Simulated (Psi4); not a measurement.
**Si2H4OF2 (SMILES O[SiH](F)[SiH2]F) at PBE0/6-311+G(d,p) (density fitting with def2-universal-jkfit, sweep point 3)**

Aim: the vertical ionisation energy of Si2H4OF2 at PBE0/6-311+G** (density fitting with def2-universal-jkfit, sweep point 3), from 2 runs. 

Program for the calculation: Psi4 1.11.

3 further runs of the same task are left out: 1 that didn't finish, 2 set aside as unsound or not needed. Runs told in other sessions of the task aren't counted.

### Step 1. Starting point

Si2H4OF2 has 9 atoms, charge 0, and is taken as a singlet. SMILES: `O[SiH](F)[SiH2]F`. The shape is that of a PBE0-D4/def2-TZVP optimisation. This is one conformer, not always the lowest.

Bond lengths: O1–Si2 1.634 Å, Si2–F3 1.601 Å, Si2–Si4 2.358 Å, Si4–F5 1.612 Å, O1–H6 0.959 Å, Si2–H7 1.480 Å, Si4–H8 1.485 Å, Si4–H9 1.487 Å. Some angles: O1–Si2–F3 110.8°, O1–Si2–Si4 109.5°, F3–Si2–Si4 107.8°, Si2–Si4–F5 106.0°, O1–Si2–H7 106.2°, F3–Si2–H7 107.1°, Si4–Si2–H7 115.4°, Si2–O1–H6 118.4°, Si2–Si4–H8 114.0°, Si2–Si4–H9 111.6°.

### Step 2. The energy at PBE0/6-311+G(d,p) (density fitting with def2-universal-jkfit, sweep point 3)

The input, job.in:

```
memory 1600 MB

molecule geom {
  0 1
  O      0.844300     1.766700    -0.485000
  Si     0.969400     0.137800    -0.453100
  F      0.986700    -0.459700    -1.938500
  Si    -0.894000    -0.772400     0.668300
  F     -2.133900     0.202600     0.333800
  H     -0.014200     2.154900    -0.665100
  H      2.284600    -0.163900     0.153800
  H     -1.253000    -2.143900     0.226600
  H     -0.701500    -0.768300     2.142300
  symmetry c1
}

set {
  puream true
  scf_type df
  dft_radial_points 99
  dft_spherical_points 590
  df_basis_scf def2-universal-jkfit
}

e_tot, wfn = energy("pbe0/6-311+G**", return_wfn=True)
```

On the command line:

```console
psi4 job.in job.out -n 1
```

job.out, cut to the lines that bear on the results:

```text
[...]
  Running in c1 symmetry.
[...]
  Nuclear repulsion =  307.691362764727273
[...]
  Multiplicity = 1
[...]
  Nalpha       = 29
  Nbeta        = 29
[...]
    Number of basis functions: 150
[...]
   @DF-RKS iter   1:  -855.79148578566094   -4.66815e-01   5.98380e-03 DIIS/ADIIS
[...]
   @DF-RKS iter   9:  -856.03696122793781   -1.59572e-08   4.11324e-07 DIIS
[...]
    Orbital Energies [Eh]
    ---------------------
    Doubly Occupied:
       1A    -66.304808     2A    -66.288728     3A    -24.769063
       4A    -24.766574     5A    -19.231573     6A     -5.387836
       7A     -5.374415     8A     -3.724183     9A     -3.722058
      10A     -3.720145    11A     -3.711209    12A     -3.706996
      13A     -3.706964    14A     -1.232354    15A     -1.231621
      16A     -1.063773    17A     -0.621668    18A     -0.587156
      19A     -0.537657    20A     -0.487448    21A     -0.484392
      22A     -0.477904    23A     -0.474844    24A     -0.459898
      25A     -0.427535    26A     -0.405020    27A     -0.378750
      28A     -0.367783    29A     -0.309797
[...]
  @DF-RKS Final Energy:  -856.03696122793781
   => Energetics <=
    Nuclear Repulsion Energy =            307.6913627647272733
    One-Electron Energy =               -1800.5851639705736034
    Two-Electron Energy =                 691.7196690374979653
    DFT Exchange-Correlation Energy =     -54.8628290595894370
    Empirical Dispersion Energy =           0.0000000000000000
    VV10 Nonlocal Energy =                  0.0000000000000000
    Total Energy =                       -856.0369612279378089
[...]
 Multipole Moments:
 ------------------------------------------------------------------------------------
     Multipole            Electronic (a.u.)      Nuclear  (a.u.)        Total (a.u.)
 ------------------------------------------------------------------------------------
 L = 1.  Multiply by 2.5417464519 to convert [e a0] to [Debye]
 Dipole X            :         -1.5377365            1.4823891           -0.0553474
 Dipole Y            :          0.4865695           -0.7050850           -0.2185154
 Dipole Z            :         -3.2515129            3.7666490            0.5151360
 Magnitude           :                                                    0.5622966
[...]
```

Wall time 19 s (1 thread of AMD EPYC 9B14 (Zen 4), shared host); peak memory 1.1 GiB.

### Step 3. The doublet cation at the same level

The input, job.inp:

```
memory 1600 mb

molecule m {
  1 2
  O      0.844300     1.766700    -0.485000
  Si     0.969400     0.137800    -0.453100
  F      0.986700    -0.459700    -1.938500
  Si    -0.894000    -0.772400     0.668300
  F     -2.133900     0.202600     0.333800
  H     -0.014200     2.154900    -0.665100
  H      2.284600    -0.163900     0.153800
  H     -1.253000    -2.143900     0.226600
  H     -0.701500    -0.768300     2.142300
  symmetry c1
}

set {
  basis 6-311+G**
  reference uks
  puream true
  scf_type df
  dft_radial_points 99
  dft_spherical_points 590
  df_basis_scf def2-universal-jkfit
  maxiter 100
}

e, wfn = energy('pbe0', return_wfn=True)
print_variables()
```

On the command line:

```console
psi4 job.inp job.out -n 1
```

job.out, cut to the lines that bear on the results:

```text
[...]
  Running in c1 symmetry.
[...]
  Nuclear repulsion =  307.691362764727273
[...]
  Multiplicity = 2
[...]
  Nalpha       = 29
  Nbeta        = 28
[...]
    Number of basis functions: 150
[...]
   @DF-UKS iter   1:  -855.43066595772950   -1.05995e-01   5.62042e-03 ADIIS/DIIS
[...]
   @DF-UKS iter  11:  -855.64868582485929   -1.15782e-07   5.47462e-07 DIIS
[...]
   @S^2 Observed:                7.549146355E-01
[...]
    Orbital Energies [Eh]
    ---------------------
    Alpha Occupied:
       1A    -66.557638     2A    -66.541534     3A    -24.990464
       4A    -24.987823     5A    -19.469163     6A     -5.639985
       7A     -5.626092     8A     -3.977223     9A     -3.974485
      10A     -3.971738    11A     -3.964242    12A     -3.960514
      13A     -3.956163    14A     -1.448785    15A     -1.447891
      16A     -1.293830    17A     -0.860930    18A     -0.813334
      19A     -0.756365    20A     -0.712296    21A     -0.704769
      22A     -0.694643    23A     -0.687864    24A     -0.675883
      25A     -0.657189    26A     -0.633639    27A     -0.601933
      28A     -0.588190    29A     -0.569567
    Alpha Virtual:
[...]
  @DF-UKS Final Energy:  -855.64868582485929
   => Energetics <=
    Nuclear Repulsion Energy =            307.6913627647272733
    One-Electron Energy =               -1787.1723454146740551
    Two-Electron Energy =                 678.4168595378458804
    DFT Exchange-Correlation Energy =     -54.5845627127583484
    Empirical Dispersion Energy =           0.0000000000000000
    VV10 Nonlocal Energy =                  0.0000000000000000
    Total Energy =                       -855.6486858248592853
  UHF NO Occupations:
  HONO-2 :   27  A 1.9993294
  HONO-1 :   28  A 1.9989779
[...]
 Multipole Moments:
 ------------------------------------------------------------------------------------
     Multipole            Electronic (a.u.)      Nuclear  (a.u.)        Total (a.u.)
 ------------------------------------------------------------------------------------
 L = 1.  Multiply by 2.5417464519 to convert [e a0] to [Debye]
 Dipole X            :         -1.2284898            1.4823891            0.2538993
 Dipole Y            :          0.0868196           -0.7050850           -0.6182654
 Dipole Z            :         -2.5717575            3.7666490            1.1948915
 Magnitude           :                                                    1.3691175
[...]
```

It took 35 s on 1 thread of AMD EPYC 9B14 (Zen 4), shared host; peak memory 1.1 GiB.

### Step 4. What came out

Level: PBE0/6-311+G** (density fitting with def2-universal-jkfit, sweep point 3).

| quantity | value |
| --- | --- |
| singlet Si2H4OF2: total energy | -856.03696 Eh |
| singlet Si2H4OF2: dipole moment | 1.43 D |
| singlet Si2H4OF2: HOMO energy | -8.43 eV |
| singlet Si2H4OF2: LUMO energy | -1.35 eV |
| singlet Si2H4OF2: HOMO–LUMO gap | 7.08 eV |
| doublet cation: total energy | -855.64869 Eh |
| doublet cation: HOMO energy (highest over α and β) | -15.50 eV |
| doublet cation: LUMO energy (lowest over α and β) | -12.68 eV |
| doublet cation: ⟨S²⟩ | 0.755 |
| vertical ionisation energy (to the doublet cation) | 10.566 eV |

Removing an electron at fixed nuclei costs 10.57 eV (244 kcal/mol). −ε(HOMO) before ionisation, 8.43 eV, is 2.14 eV below this ionisation energy.
